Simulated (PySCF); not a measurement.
# CH7GeNSi2: core binding energies at several levels of theory, part 2 of 3

PySCF 2.14.0. Atoms count from 0. Earlier steps stand in the parts before.

### 6 Core-electron binding energies: PBE, X2C

Job settings and geometry (Å):

```
{"job": {"kind": "xps", "xc": "PBE"}, "charge": 0, "multiplicity": 1}
N      0.023145     2.956766    -0.688422
C     -0.096417     1.943700    -0.134382
Si    -0.280722     0.284487     0.687281
Si     1.610543    -0.973899     0.103676
Ge    -2.309230    -0.670750    -0.128341
H     -0.348041     0.545341     2.156010
H      1.498222    -2.320631     0.741694
H      2.854256    -0.294525     0.571713
H      1.637342    -1.126409    -1.381381
H     -2.493637    -2.059684     0.509247
H     -2.207444    -0.821038    -1.654982
H     -3.503989     0.225806     0.232510
```

Method: delta-SCF UKS PBE, pcX-2 on the ionised atom, pcseg-1 elsewhere, spin-free X2C.

The log of the run:

```text
ground state, core basis on atom 0 (N), 157 functions
  cycle   1  E = -2770.40355559  |g| = 3.81e-01
  cycle   2  E = -2770.15633506  |g| = 1.05e+00
  cycle   3  E = -2770.43112383  |g| = 2.09e-01
  cycle   4  E = -2770.44067692  |g| = 4.83e-02
  cycle   5  E = -2770.44143220  |g| = 8.64e-03
  cycle   6  E = -2770.44146240  |g| = 2.76e-03
  cycle   7  E = -2770.44146513  |g| = 5.40e-04
  cycle   8  E = -2770.44146417  |g| = 1.73e-04
  E(ground) = -2770.44507038 Eh
hole in N 1s of atom 0
  cycle   1  E = -2754.88617635  |g| = 1.86e+00
  cycle   2  E = -2751.07014529  |g| = 2.89e+00
  cycle   3  E = -2755.04279785  |g| = 8.47e-01
  cycle   4  E = -2755.25786516  |g| = 8.50e-01
  cycle   5  E = -2755.56353470  |g| = 2.94e-01
  cycle   6  E = -2755.59468801  |g| = 8.31e-02
  cycle   7  E = -2755.59890835  |g| = 1.83e-02
  cycle   8  E = -2755.59920058  |g| = 2.98e-03
  cycle   9  E = -2755.59920620  |g| = 1.15e-03
  cycle  10  E = -2755.59920593  |g| = 5.51e-04
  cycle  11  E = -2755.59920963  |g| = 1.79e-04
  E(ion) = -2755.60276485 Eh   <S^2> = 0.7748   hole on atom = 1.000   binding energy = 403.880 eV
ground state, core basis on atom 1 (C), 157 functions
  cycle   1  E = -2770.43281690  |g| = 8.64e-02
  cycle   2  E = -2770.42641018  |g| = 1.77e-01
  cycle   3  E = -2770.43249005  |g| = 6.15e-02
  cycle   4  E = -2770.43332948  |g| = 6.40e-03
  cycle   5  E = -2770.43334358  |g| = 4.90e-04
  E(ground) = -2770.43688249 Eh
hole in C 1s of atom 1
  cycle   1  E = -2759.19768094  |g| = 1.52e+00
  cycle   2  E = -2753.43878998  |g| = 2.87e+00
  cycle   3  E = -2755.57064321  |g| = 1.78e+00
  cycle   4  E = -2759.19331974  |g| = 1.12e+00
  cycle   5  E = -2759.60424127  |g| = 4.26e-01
  cycle   6  E = -2759.72987141  |g| = 1.85e-01
  cycle   7  E = -2759.74991280  |g| = 8.07e-02
  cycle   8  E = -2759.75432339  |g| = 2.84e-02
  cycle   9  E = -2759.75481076  |g| = 7.86e-03
  cycle  10  E = -2759.75484605  |g| = 2.38e-03
  cycle  11  E = -2759.75484965  |g| = 7.57e-04
  cycle  12  E = -2759.75485032  |g| = 4.04e-04
  E(ion) = -2759.75836031 Eh   <S^2> = 0.7751   hole on atom = 1.000   binding energy = 290.577 eV
ground state, core basis on atom 2 (Si), 168 functions
  cycle   1  E = -2770.49313878  |g| = 2.66e-01
  cycle   2  E = -2770.49312060  |g| = 3.98e-02
  cycle   3  E = -2770.49298207  |g| = 3.99e-02
  cycle   4  E = -2770.49322125  |g| = 2.14e-02
  cycle   5  E = -2770.49331215  |g| = 5.53e-03
  cycle   6  E = -2770.49332106  |g| = 3.33e-04
  E(ground) = -2770.49713624 Eh
hole in Si 1s of atom 2
  cycle   1  E = -2701.63132060  |g| = 4.42e+00
  cycle   2  E = -2700.20075613  |g| = 2.91e+00
  cycle   3  E = -2699.95954886  |g| = 2.11e+00
  cycle   4  E = -2702.31703530  |g| = 9.50e-01
  cycle   5  E = -2702.54654375  |g| = 6.05e-01
  cycle   6  E = -2702.73904436  |g| = 7.15e-02
  cycle   7  E = -2702.74170146  |g| = 3.09e-02
  cycle   8  E = -2702.74235936  |g| = 6.87e-03
  cycle   9  E = -2702.74239301  |g| = 1.62e-03
  cycle  10  E = -2702.74239568  |g| = 4.63e-04
  E(ion) = -2702.74615123 Eh   <S^2> = 0.7515   hole on atom = 1.000   binding energy = 1843.598 eV
hole in Si 2p of atom 2
  cycle   1  E = -2766.21766197  |g| = 1.24e+00
  cycle   2  E = -2765.06456048  |g| = 1.84e+00
  cycle   3  E = -2766.00906968  |g| = 1.07e+00
  cycle   4  E = -2766.50274646  |g| = 3.84e-01
  cycle   5  E = -2766.55488215  |g| = 1.50e-01
  cycle   6  E = -2766.56898385  |g| = 3.62e-02
  cycle   7  E = -2766.56971643  |g| = 1.16e-02
  cycle   8  E = -2766.56979196  |g| = 1.31e-03
  cycle   9  E = -2766.56979436  |g| = 3.50e-04
  E(ion) = -2766.57360362 Eh   <S^2> = 0.7516   hole on atom = 1.002   binding energy = 106.765 eV
  2p3/2 = 106.521 eV   2p1/2 = 107.146 eV
ground state, core basis on atom 3 (Si), 168 functions
  cycle   1  E = -2770.49221806  |g| = 2.66e-01
  cycle   2  E = -2770.49218781  |g| = 3.96e-02
  cycle   3  E = -2770.49127127  |g| = 7.17e-02
  cycle   4  E = -2770.49211383  |g| = 3.49e-02
  cycle   5  E = -2770.49237500  |g| = 3.38e-03
  cycle   6  E = -2770.49238130  |g| = 3.33e-04
  E(ground) = -2770.49607333 Eh
hole in Si 1s of atom 3
  cycle   1  E = -2701.64995348  |g| = 4.42e+00
  cycle   2  E = -2700.52989969  |g| = 2.73e+00
  cycle   3  E = -2696.72843677  |g| = 2.38e+00
  cycle   4  E = -2700.28979936  |g| = 1.72e+00
  cycle   5  E = -2702.64949171  |g| = 4.31e-01
  cycle   6  E = -2702.43718191  |g| = 7.98e-01
  cycle   7  E = -2702.74038718  |g| = 1.33e-01
  cycle   8  E = -2702.74950675  |g| = 4.18e-02
  cycle   9  E = -2702.75078909  |g| = 9.08e-03
  cycle  10  E = -2702.75084460  |g| = 2.11e-03
  cycle  11  E = -2702.75084943  |g| = 6.22e-04
  cycle  12  E = -2702.75085057  |g| = 2.04e-04
  E(ion) = -2702.75455126 Eh   <S^2> = 0.7515   hole on atom = 1.000   binding energy = 1843.341 eV
hole in Si 2p of atom 3
  cycle   1  E = -2766.23513396  |g| = 1.23e+00
  cycle   2  E = -2765.72644912  |g| = 1.38e+00
  cycle   3  E = -2766.41032065  |g| = 5.44e-01
  cycle   4  E = -2766.48243633  |g| = 4.55e-01
  cycle   5  E = -2766.56511296  |g| = 1.52e-01
  cycle   6  E = -2766.57858440  |g| = 2.19e-02
  cycle   7  E = -2766.57891198  |g| = 4.65e-03
  cycle   8  E = -2766.57892432  |g| = 2.16e-03
  cycle   9  E = -2766.57892771  |g| = 2.99e-04
  E(ion) = -2766.58260404 Eh   <S^2> = 0.7522   hole on atom = 1.002   binding energy = 106.491 eV
  2p3/2 = 106.266 eV   2p1/2 = 106.889 eV
```

Wall time 24 s (1 thread of Arm Neoverse V2, shared host); peak memory 0.67 GiB.

The holes in one table. −ε is the ground-state orbital energy:

```csv
hole,stands for,environment,ΔSCF (eV; 2p as the shell's mean),−ε (eV),⟨S²⟩
N1s on N0,N0,nitrile nitrogen,403.88,380.8,0.775
C1s on C1,C1,nitrile carbon,290.58,269.8,0.775
Si1s on Si2,Si2,"silicon bonded to C, Ge, Si, H",1843.60,1784.5,0.751
Si2p on Si2,Si2,"silicon bonded to C, Ge, Si, H",106.73,95.1,0.752
Si1s on Si3,Si3,"silicon bonded to Si, 3 H",1843.34,1784.0,0.752
Si2p on Si3,Si3,"silicon bonded to Si, 3 H",106.47,94.6,0.752
```

With the spin-orbit splitting: Si2 2p3/2 106.52, 2p1/2 107.15 eV; Si3 2p3/2 106.27, 2p1/2 106.89 eV. The table gives each 2p level as the mean over the whole 2p shell (two parts 2p3/2, one part 2p1/2), which differs a little from the single hole in the log.

### 7 Core holes by ΔSCF: HF, X2C

The job, as its differences from that of step 6:

```diff
@@ -1,2 +1,2 @@
-{"job": {"kind": "xps", "xc": "PBE"}, "charge": 0, "multiplicity": 1}
+{"job": {"kind": "xps", "xc": "HF"}, "charge": 0, "multiplicity": 1}
 N      0.023145     2.956766    -0.688422
```

Level: delta-SCF UKS HF, pcX-2 on the ionised atom, pcseg-1 elsewhere, spin-free X2C.

The log of the run:

```text
ground state, core basis on atom 0 (N), 157 functions
  cycle   1  E = -2767.58049693  |g| = 5.06e-01
  cycle   2  E = -2767.64301827  |g| = 4.30e-01
  cycle   3  E = -2767.68348589  |g| = 7.42e-02
  cycle   4  E = -2767.68626192  |g| = 1.76e-02
  cycle   5  E = -2767.68643610  |g| = 4.41e-03
  cycle   6  E = -2767.68644707  |g| = 1.42e-03
  cycle   7  E = -2767.68644784  |g| = 2.85e-04
  E(ground) = -2767.68644784 Eh
hole in N 1s of atom 0
  cycle   1  E = -2752.09452411  |g| = 1.82e+00
  cycle   2  E = -2752.35253413  |g| = 1.25e+00
  cycle   3  E = -2752.78711126  |g| = 2.14e-01
  cycle   4  E = -2752.80510664  |g| = 5.82e-02
  cycle   5  E = -2752.80739958  |g| = 2.70e-02
  cycle   6  E = -2752.80939732  |g| = 2.13e-02
  cycle   7  E = -2752.81171819  |g| = 1.56e-02
  cycle   8  E = -2752.81339504  |g| = 6.95e-03
  cycle   9  E = -2752.81344927  |g| = 1.32e-03
  cycle  10  E = -2752.81345315  |g| = 4.62e-04
  E(ion) = -2752.81345315 Eh   <S^2> = 0.9823   hole on atom = 1.000   binding energy = 404.715 eV
ground state, core basis on atom 1 (C), 157 functions
  cycle   1  E = -2767.67897099  |g| = 3.29e-02
  cycle   2  E = -2767.67904962  |g| = 1.95e-02
  cycle   3  E = -2767.67912258  |g| = 6.38e-03
  cycle   4  E = -2767.67913134  |g| = 2.78e-04
  E(ground) = -2767.67913134 Eh
hole in C 1s of atom 1
  cycle   1  E = -2756.41471189  |g| = 1.49e+00
  cycle   2  E = -2756.61285137  |g| = 9.90e-01
  cycle   3  E = -2756.91865289  |g| = 3.07e-01
  cycle   4  E = -2756.95496949  |g| = 5.95e-02
  cycle   5  E = -2756.95767350  |g| = 2.86e-02
  cycle   6  E = -2756.95995609  |g| = 2.76e-02
  cycle   7  E = -2756.96217465  |g| = 2.74e-02
  cycle   8  E = -2756.96746615  |g| = 2.55e-02
  cycle   9  E = -2756.94554708  |g| = 1.12e-01
  cycle  10  E = -2756.97357314  |g| = 1.62e-02
  cycle  11  E = -2756.97548674  |g| = 6.66e-03
  cycle  12  E = -2756.97553544  |g| = 4.35e-03
  cycle  13  E = -2756.97560585  |g| = 1.25e-03
  cycle  14  E = -2756.97561363  |g| = 1.25e-04
  E(ion) = -2756.97561363 Eh   <S^2> = 1.3443   hole on atom = 1.000   binding energy = 291.258 eV
ground state, core basis on atom 2 (Si), 168 functions
  cycle   1  E = -2767.73982170  |g| = 7.23e-02
  cycle   2  E = -2767.73999565  |g| = 6.60e-03
  cycle   3  E = -2767.74000460  |g| = 2.59e-03
  cycle   4  E = -2767.74000623  |g| = 1.24e-03
  cycle   5  E = -2767.74000667  |g| = 3.50e-04
  E(ground) = -2767.74000667 Eh
hole in Si 1s of atom 2
  cycle   1  E = -2698.75704648  |g| = 4.32e+00
  cycle   2  E = -2699.68713859  |g| = 1.05e+00
  cycle   3  E = -2699.81681833  |g| = 1.92e-01
  cycle   4  E = -2699.82737423  |g| = 1.12e-01
  cycle   5  E = -2699.83292394  |g| = 1.11e-02
  cycle   6  E = -2699.83300851  |g| = 3.54e-03
  cycle   7  E = -2699.83303097  |g| = 1.81e-03
  cycle   8  E = -2699.83304016  |g| = 1.13e-03
  cycle   9  E = -2699.83304555  |g| = 7.83e-04
  cycle  10  E = -2699.83304832  |g| = 7.03e-04
  cycle  11  E = -2699.83305077  |g| = 6.79e-04
  cycle  12  E = -2699.83305895  |g| = 6.07e-04
  cycle  13  E = -2699.83307761  |g| = 4.08e-04
  E(ion) = -2699.83307761 Eh   <S^2> = 0.7582   hole on atom = 1.000   binding energy = 1847.842 eV
hole in Si 2p of atom 2
  cycle   1  E = -2763.46797204  |g| = 1.21e+00
  cycle   2  E = -2763.74765869  |g| = 4.63e-01
  cycle   3  E = -2763.80306012  |g| = 1.23e-01
  cycle   4  E = -2763.80901485  |g| = 4.09e-02
  cycle   5  E = -2763.80990627  |g| = 7.87e-03
  cycle   6  E = -2763.80998968  |g| = 4.12e-03
  cycle   7  E = -2763.81003258  |g| = 2.43e-03
  cycle   8  E = -2763.81005359  |g| = 1.89e-03
  cycle   9  E = -2763.81006868  |g| = 1.76e-03
  cycle  10  E = -2763.81008584  |g| = 1.69e-03
  cycle  11  E = -2763.81013946  |g| = 1.52e-03
  cycle  12  E = -2763.81027092  |g| = 9.14e-04
  cycle  13  E = -2763.81029567  |g| = 4.51e-04
  cycle  14  E = -2763.81029970  |g| = 1.91e-04
  E(ion) = -2763.81029970 Eh   <S^2> = 0.7996   hole on atom = 1.002   binding energy = 106.933 eV
  2p3/2 = 106.721 eV   2p1/2 = 107.314 eV
ground state, core basis on atom 3 (Si), 168 functions
  cycle   1  E = -2767.73805228  |g| = 7.16e-02
  cycle   2  E = -2767.73820287  |g| = 5.75e-03
  cycle   3  E = -2767.73820985  |g| = 1.60e-03
  cycle   4  E = -2767.73821062  |g| = 9.83e-04
  cycle   5  E = -2767.73821090  |g| = 2.83e-04
  E(ground) = -2767.73821090 Eh
hole in Si 1s of atom 3
  cycle   1  E = -2698.77732573  |g| = 4.32e+00
  cycle   2  E = -2699.73822296  |g| = 1.01e+00
  cycle   3  E = -2699.83931782  |g| = 8.27e-02
  cycle   4  E = -2699.84102742  |g| = 2.84e-02
  cycle   5  E = -2699.84136710  |g| = 1.06e-02
  cycle   6  E = -2699.84144587  |g| = 3.48e-03
  cycle   7  E = -2699.84146951  |g| = 1.87e-03
  cycle   8  E = -2699.84148093  |g| = 8.44e-04
  cycle   9  E = -2699.84148353  |g| = 3.23e-04
  E(ion) = -2699.84148353 Eh   <S^2> = 0.7553   hole on atom = 1.000   binding energy = 1847.564 eV
hole in Si 2p of atom 3
  cycle   1  E = -2763.48806357  |g| = 1.20e+00
  cycle   2  E = -2763.78879470  |g| = 4.00e-01
  cycle   3  E = -2763.81808711  |g| = 3.54e-02
  cycle   4  E = -2763.81867470  |g| = 2.61e-02
  cycle   5  E = -2763.81902790  |g| = 7.99e-03
  cycle   6  E = -2763.81913203  |g| = 3.97e-03
  cycle   7  E = -2763.81917520  |g| = 1.84e-03
  cycle   8  E = -2763.81918697  |g| = 7.80e-04
  cycle   9  E = -2763.81918895  |g| = 4.50e-04
  E(ion) = -2763.81918895 Eh   <S^2> = 0.7639   hole on atom = 1.002   binding energy = 106.642 eV
  2p3/2 = 106.438 eV   2p1/2 = 107.032 eV
```

It took 45 s on 1 thread of Arm Neoverse V2, shared host; peak memory 0.74 GiB.

The holes in one table. −ε is the ground-state orbital energy:

```csv
hole,stands for,environment,ΔSCF (eV; 2p as the shell's mean),−ε (eV),⟨S²⟩
N1s on N0,N0,nitrile nitrogen,404.71 (doubtful),424.3,0.982
C1s on C1,C1,nitrile carbon,291.26 (doubtful),306.5,1.344
Si1s on Si2,Si2,"silicon bonded to C, Ge, Si, H",1847.84,1877.1,0.758
Si2p on Si2,Si2,"silicon bonded to C, Ge, Si, H",106.92,116.2,0.800
Si1s on Si3,Si3,"silicon bonded to Si, 3 H",1847.56,1876.5,0.755
Si2p on Si3,Si3,"silicon bonded to Si, 3 H",106.64,115.6,0.764
```

Doubtful: the ion did not converge, its hole moved, or its ⟨S²⟩ is well above 0.75.

With the spin-orbit splitting: Si2 2p3/2 106.72, 2p1/2 107.31 eV; Si3 2p3/2 106.44, 2p1/2 107.03 eV. The table gives each 2p level as the mean over the whole 2p shell (two parts 2p3/2, one part 2p1/2), which differs a little from the single hole in the log.

### 8 Core holes by ΔSCF: SCAN, X2C

The job, as its differences from that of step 7:

```diff
@@ -1,2 +1,2 @@
-{"job": {"kind": "xps", "xc": "HF"}, "charge": 0, "multiplicity": 1}
+{"job": {"kind": "xps", "basis": "pcX-1"}, "charge": 0, "multiplicity": 1}
 N      0.023145     2.956766    -0.688422
```

With the program's defaults for keys left out, this is: delta-SCF UKS SCAN, pcX-1 on the ionised atom, pcseg-1 elsewhere, spin-free X2C.

The log of the run:

```text
ground state, core basis on atom 0 (N), 136 functions
  cycle   1  E = -2771.02123562  |g| = 3.37e-01
  cycle   2  E = -2770.87385162  |g| = 8.36e-01
  cycle   3  E = -2771.04578846  |g| = 1.68e-01
  cycle   4  E = -2771.05230961  |g| = 3.31e-02
  cycle   5  E = -2771.05265710  |g| = 6.31e-03
  cycle   6  E = -2771.05267055  |g| = 2.11e-03
  cycle   7  E = -2771.05267373  |g| = 4.62e-04
  E(ground) = -2771.24856170 Eh
hole in N 1s of atom 0
  cycle   1  E = -2755.46314408  |g| = 1.84e+00
  cycle   2  E = -2752.34476373  |g| = 2.64e+00
  cycle   3  E = -2755.71795040  |g| = 7.70e-01
  cycle   4  E = -2755.97800306  |g| = 6.32e-01
  cycle   5  E = -2756.14096843  |g| = 2.86e-01
  cycle   6  E = -2756.17271458  |g| = 5.56e-02
  cycle   7  E = -2756.17502615  |g| = 1.34e-02
  cycle   8  E = -2756.17526327  |g| = 6.52e-03
  cycle   9  E = -2756.17534845  |g| = 3.70e-03
  cycle  10  E = -2756.17537334  |g| = 1.83e-03
  cycle  11  E = -2756.17537662  |g| = 6.16e-04
  cycle  12  E = -2756.17537787  |g| = 1.35e-04
  E(ion) = -2756.37107455 Eh   <S^2> = 0.8142   hole on atom = 1.000   binding energy = 404.837 eV
ground state, core basis on atom 1 (C), 136 functions
  cycle   1  E = -2771.04805373  |g| = 7.51e-02
  cycle   2  E = -2771.03727906  |g| = 2.28e-01
  cycle   3  E = -2771.04920096  |g| = 1.26e-02
  cycle   4  E = -2771.04924416  |g| = 4.10e-03
  cycle   5  E = -2771.04924966  |g| = 7.71e-04
  cycle   6  E = -2771.04924782  |g| = 1.80e-04
  E(ground) = -2771.24841012 Eh
hole in C 1s of atom 1
  cycle   1  E = -2759.77953836  |g| = 1.50e+00
  cycle   2  E = -2754.85999001  |g| = 2.62e+00
  cycle   3  E = -2757.51756635  |g| = 1.89e+00
  cycle   4  E = -2760.17326259  |g| = 5.60e-01
  cycle   5  E = -2760.21452957  |g| = 5.22e-01
  cycle   6  E = -2760.33276177  |g| = 7.76e-02
  cycle   7  E = -2760.33738714  |g| = 1.38e-02
  cycle   8  E = -2760.33756834  |g| = 9.48e-03
  cycle   9  E = -2760.33770951  |g| = 4.58e-03
  cycle  10  E = -2760.33777450  |g| = 2.98e-03
  cycle  11  E = -2760.33780402  |g| = 1.19e-03
  cycle  12  E = -2760.33780766  |g| = 4.53e-04
  E(ion) = -2760.53482758 Eh   <S^2> = 0.8153   hole on atom = 1.000   binding energy = 291.531 eV
ground state, core basis on atom 2 (Si), 148 functions
  cycle   1  E = -2771.14612998  |g| = 1.85e-01
  cycle   2  E = -2771.14177757  |g| = 1.48e-01
  cycle   3  E = -2771.13622422  |g| = 2.13e-01
  cycle   4  E = -2771.14678506  |g| = 1.73e-02
  cycle   5  E = -2771.14687935  |g| = 4.06e-03
  cycle   6  E = -2771.14688076  |g| = 3.70e-04
  E(ground) = -2771.30228508 Eh
hole in Si 1s of atom 2
  cycle   1  E = -2702.18319395  |g| = 4.35e+00
  cycle   2  E = -2701.68178160  |g| = 2.39e+00
  cycle   3  E = -2701.58136926  |g| = 1.67e+00
  cycle   4  E = -2702.97658548  |g| = 7.72e-01
  cycle   5  E = -2703.20016172  |g| = 3.30e-01
  cycle   6  E = -2703.26080655  |g| = 4.53e-02
  cycle   7  E = -2703.26217504  |g| = 1.40e-02
  cycle   8  E = -2703.26231253  |g| = 4.64e-03
  cycle   9  E = -2703.26232909  |g| = 1.08e-03
  cycle  10  E = -2703.26233239  |g| = 3.56e-04
  E(ion) = -2703.42601350 Eh   <S^2> = 0.7524   hole on atom = 1.000   binding energy = 1847.007 eV
hole in Si 2p of atom 2
  cycle   1  E = -2766.83873723  |g| = 1.24e+00
  cycle   2  E = -2766.24010338  |g| = 1.44e+00
  cycle   3  E = -2766.77248259  |g| = 8.98e-01
  cycle   4  E = -2767.14751562  |g| = 2.63e-01
  cycle   5  E = -2767.17463308  |g| = 9.40e-02
  cycle   6  E = -2767.18051762  |g| = 1.78e-02
  cycle   7  E = -2767.18069277  |g| = 6.69e-03
  cycle   8  E = -2767.18071927  |g| = 7.54e-04
  cycle   9  E = -2767.18072144  |g| = 3.54e-04
  E(ion) = -2767.34767749 Eh   <S^2> = 0.7517   hole on atom = 1.002   binding energy = 107.610 eV
  2p3/2 = 107.367 eV   2p1/2 = 107.988 eV
ground state, core basis on atom 3 (Si), 148 functions
  cycle   1  E = -2771.14669961  |g| = 1.81e-01
  cycle   2  E = -2771.14653171  |g| = 4.62e-02
  cycle   3  E = -2771.14486283  |g| = 9.29e-02
  cycle   4  E = -2771.14697191  |g| = 2.24e-02
  cycle   5  E = -2771.14709362  |g| = 3.44e-03
  cycle   6  E = -2771.14709911  |g| = 1.86e-04
  E(ground) = -2771.30226413 Eh
hole in Si 1s of atom 3
  cycle   1  E = -2702.20363425  |g| = 4.35e+00
  cycle   2  E = -2702.32779031  |g| = 2.08e+00
  cycle   3  E = -2702.81029165  |g| = 8.50e-01
  cycle   4  E = -2703.02364571  |g| = 6.90e-01
  cycle   5  E = -2703.22074904  |g| = 3.11e-01
  cycle   6  E = -2703.27242910  |g| = 3.71e-02
  cycle   7  E = -2703.27330690  |g| = 1.42e-02
  cycle   8  E = -2703.27345150  |g| = 3.20e-03
  cycle   9  E = -2703.27345848  |g| = 1.26e-03
  cycle  10  E = -2703.27345736  |g| = 2.28e-04
  E(ion) = -2703.43709317 Eh   <S^2> = 0.7524   hole on atom = 1.000   binding energy = 1846.705 eV
hole in Si 2p of atom 3
  cycle   1  E = -2766.85838388  |g| = 1.23e+00
  cycle   2  E = -2766.70948604  |g| = 1.08e+00
  cycle   3  E = -2767.10818153  |g| = 3.81e-01
  cycle   4  E = -2767.14443880  |g| = 3.16e-01
  cycle   5  E = -2767.18835388  |g| = 8.20e-02
  cycle   6  E = -2767.19251195  |g| = 1.15e-02
  cycle   7  E = -2767.19260279  |g| = 2.93e-03
  cycle   8  E = -2767.19260728  |g| = 9.91e-04
  cycle   9  E = -2767.19260823  |g| = 2.97e-04
  E(ion) = -2767.35911532 Eh   <S^2> = 0.7527   hole on atom = 1.002   binding energy = 107.299 eV
  2p3/2 = 107.081 eV   2p1/2 = 107.701 eV
```

Wall time 28 s (1 thread of Arm Neoverse V2, shared host); peak memory 0.57 GiB.

The holes in one table. −ε is the ground-state orbital energy:

```csv
hole,stands for,environment,ΔSCF (eV; 2p as the shell's mean),−ε (eV),⟨S²⟩
N1s on N0,N0,nitrile nitrogen,404.84,386.0,0.814
C1s on C1,C1,nitrile carbon,291.53,274.3,0.815
Si1s on Si2,Si2,"silicon bonded to C, Ge, Si, H",1847.01,1794.4,0.752
Si2p on Si2,Si2,"silicon bonded to C, Ge, Si, H",107.57,97.3,0.752
Si1s on Si3,Si3,"silicon bonded to Si, 3 H",1846.71,1793.9,0.752
Si2p on Si3,Si3,"silicon bonded to Si, 3 H",107.29,96.8,0.753
```

With the spin-orbit splitting: Si2 2p3/2 107.37, 2p1/2 107.99 eV; Si3 2p3/2 107.08, 2p1/2 107.70 eV. The table gives each 2p level as the mean over the whole 2p shell (two parts 2p3/2, one part 2p1/2), which differs a little from the single hole in the log.

(Continued in part 3 of 3.)
